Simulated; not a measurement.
# BCl: from a guess to a relaxed structure, part 3 of 3

Aim: relax a trial structure of BCl and see where it ends.

DFT PBE, scalar-relativistic, plane waves, PAW. Earlier steps stand in the parts before.

### Step 4. Relaxation on the finer mesh

The end of the coarse run is made exact in the group found at a tolerance of 0.06 Å and reduced to its primitive cell.

input.yaml reads:

```yaml
crystal:
  lattice:
    - [0.0, 2.9268411431, 2.9268411431]
    - [2.9268411431, 0.0, 2.9268411431]
    - [2.9268411431, 2.9268411431, 0.0]
  atoms:
    - { symbol: B, position: [0.0, 0.0, 0.0] }
    - { symbol: Cl, position: [0.25, 0.25, 0.25] }
basis:
  ecutwfc: 420
kpoints:
  mp_grid: { grid: [8, 8, 8] }
hamiltonian:
  xc: pbe
scf:
  occupations: { method: gaussian, width: 0.02 }
output:
  forces: true
  stress: true
  eigenvalues: true
  write_density: true
  write_potential: true
  elf: true
  volumetric_format: npy
relax:
  adjacent_minimum: "off"
  f_tol: 0.01
  max_steps: 80
  cell: { stress_tol: 0.05 }
```

Command:

```bash
dft run input.yaml --threads 1 --pin off --max-ram 2560MiB --backend cpu --events-out ev --progress --plain --runs-dir out
```

Standard output, shortened:

```text
Warning: RAYON_NUM_THREADS=1 ignored (pool sized by the plan → 1); use --threads N
[...]
Pseudopotentials: kind: paw
Pseudopotential: B, paw, valence charge 3, recommended cutoff 420 eV (normal), B.paw
Pseudopotential: Cl, paw, valence charge 7, recommended cutoff 420 eV (normal), Cl.paw
Functional definition: PBE
[...]
Crystal: 2 atoms, lattice volume = 50.145 Å³
[...]
  F+E_penalty+E_count = -1232.19210631 eV   max|allowed force component| = 1.073e-15 eV/Å   (the final SCF, on the basis selected at the relaxed cell)
  cell:  # Å, volume = 50.2692 Å³
    - [-2.038148813158237e-34, 2.92925626889999, 2.92925626889999]
    - [2.92925626889999, -7.541150608685473e-33, 2.92925626889999]
    - [2.92925626889999, 2.92925626889999, -1.2228892878949416e-32]
  atoms:
    - { symbol: B, position: [4.957109572523686e-33, -4.781636667301609e-33, -6.448629266911343e-33] }
    - { symbol: Cl, position: [0.25, 0.25, 0.25] }
```

Wall time 6.2 s (1 thread of Intel Xeon at 2.70GHz, shared host); peak memory 0.34 GiB.

Relaxation path:

| step | energy from step 1 (eV/cell) | largest force component (eV/Å) | pressure (GPa) | volume (Å³) |
| --- | --- | --- | --- | --- |
| 1 | 0.0000 | 0.0000 | 0.08 | 50.14 |
| 2 | 0.0000 | 0.0000 | 0.02 | 50.27 |
| 3 | 0.0000 | 0.0000 | 0.02 | 50.27 |

Step 1 is the start. Step 3 repeats the geometry before it on a plane-wave basis chosen anew for that cell, so its energy need not be comparable with the rows above.

Lengths and angles in the start's conventional setting:

|  | before | after | change |
| --- | --- | --- | --- |
| a (Å) | 5.854 | 5.859 | +0.1 % |
| b (Å) | 5.854 | 5.859 | +0.1 % |
| c (Å) | 5.854 | 5.859 | +0.1 % |
| volume (Å³/atom) | 25.07 | 25.13 | +0.2 % |
| shortest distance (Å) | 2.535 | 2.537 | +0.1 % |
| space group (0.01 Å) | F-43m | F-43m | same |

The run keeps the 24 symmetry operations of the start, so it could not have lowered the symmetry.

Axes a, b and c in the maps are those of this run's conventional cell (a, b, c = 5.859, 5.859, 5.859 Å).

Density in a lattice plane of the grid's cell (edges 5.86 and 5.86 Å, at 0.000 of the third edge), which holds B.

Values in e/Å³, 12 rows by 12 columns:
```
0.50 0.42 0.17 0.06 0.03 0.01 0.01 0.01 0.03 0.06 0.17 0.42
0.22 0.17 0.10 0.07 0.05 0.03 0.02 0.03 0.05 0.07 0.10 0.17
0.06 0.06 0.07 0.09 0.07 0.06 0.06 0.06 0.07 0.09 0.07 0.06
0.02 0.03 0.05 0.07 0.10 0.17 0.22 0.17 0.10 0.07 0.05 0.03
0.01 0.01 0.03 0.06 0.17 0.42 0.50 0.42 0.17 0.06 0.03 0.01
0.01 0.01 0.02 0.06 0.22 0.50 0.31 0.50 0.22 0.06 0.02 0.01
0.01 0.01 0.03 0.06 0.17 0.42 0.50 0.42 0.17 0.06 0.03 0.01
0.02 0.03 0.05 0.07 0.10 0.17 0.22 0.17 0.10 0.07 0.05 0.03
0.06 0.06 0.07 0.09 0.07 0.06 0.06 0.06 0.07 0.09 0.07 0.06
0.22 0.17 0.10 0.07 0.05 0.03 0.02 0.03 0.05 0.07 0.10 0.17
0.50 0.42 0.17 0.06 0.03 0.01 0.01 0.01 0.03 0.06 0.17 0.42
0.31 0.50 0.22 0.06 0.02 0.01 0.01 0.01 0.02 0.06 0.22 0.50
```
Columns run along the first of these edges and rows up along the second, over one cell in 12 and 12 even steps from the bottom left corner. Atoms in the plane (fractional): B at (0.00, 0.00), B at (0.50, 0.50).

ELF in the same plane.

Ten even steps from '0' (0.00) to '9' (0.90):
```
469973100000000000137996
999842100000000000124899
987421111100000111112478
542112232100000123221124
111123332111111123332111
000123221124542112232100
000111112478987421111100
000000124899999842100000
000000137996469973100000
000000148983038984100000
000000137996469973100000
000000124899999842100000
000111112478987421111100
000123221124542112232100
111123332111111123332111
542112232100000123221124
987421111100000111112478
999842100000000000124899
469973100000000000137996
038984100000000000148983
```
Columns run along the first of these edges and rows up along the second, over one cell in 24 and 20 even steps from the bottom left corner. Atoms in the plane (fractional): B at (0.00, 0.00), B at (0.50, 0.50).

Both are smooth fields of the valence electrons: close to the nuclei they are not physical.

The highest ELF values outside the cores: 0.93 in the shell around B, 0.7 Å from B; 0.87 in the shell around Cl, 0.8 Å from Cl.

### Step 5. Results

This closing draws on all 3 parts. Changes of volume or cell count from the first structure of part 1.

```
                                                              quantity                                                                      value
                                symmetry at the end (tolerance 0.02 Å)                                                space group F-43m (No. 216)
                                                     conventional cell  a = 5.859 Å, b = 5.859 Å, c = 5.859 Å, α = 90.00°, β = 90.00°, γ = 90.00°
                                                                volume                                                              25.13 Å³/atom
energy over the elements (uncorrected; H, N, O, F and Cl as molecules)                                                              +1.58 eV/atom
                                                       gap on the mesh                                                                    1.22 eV
```

The space group F-43m (No. 216) is kept, and the volume per atom grows by 70.4 % from the first guess. With a positive formation energy it can't be a ground state. No finished test with a distortion of lower symmetry is shown, so the end may be a saddle point.
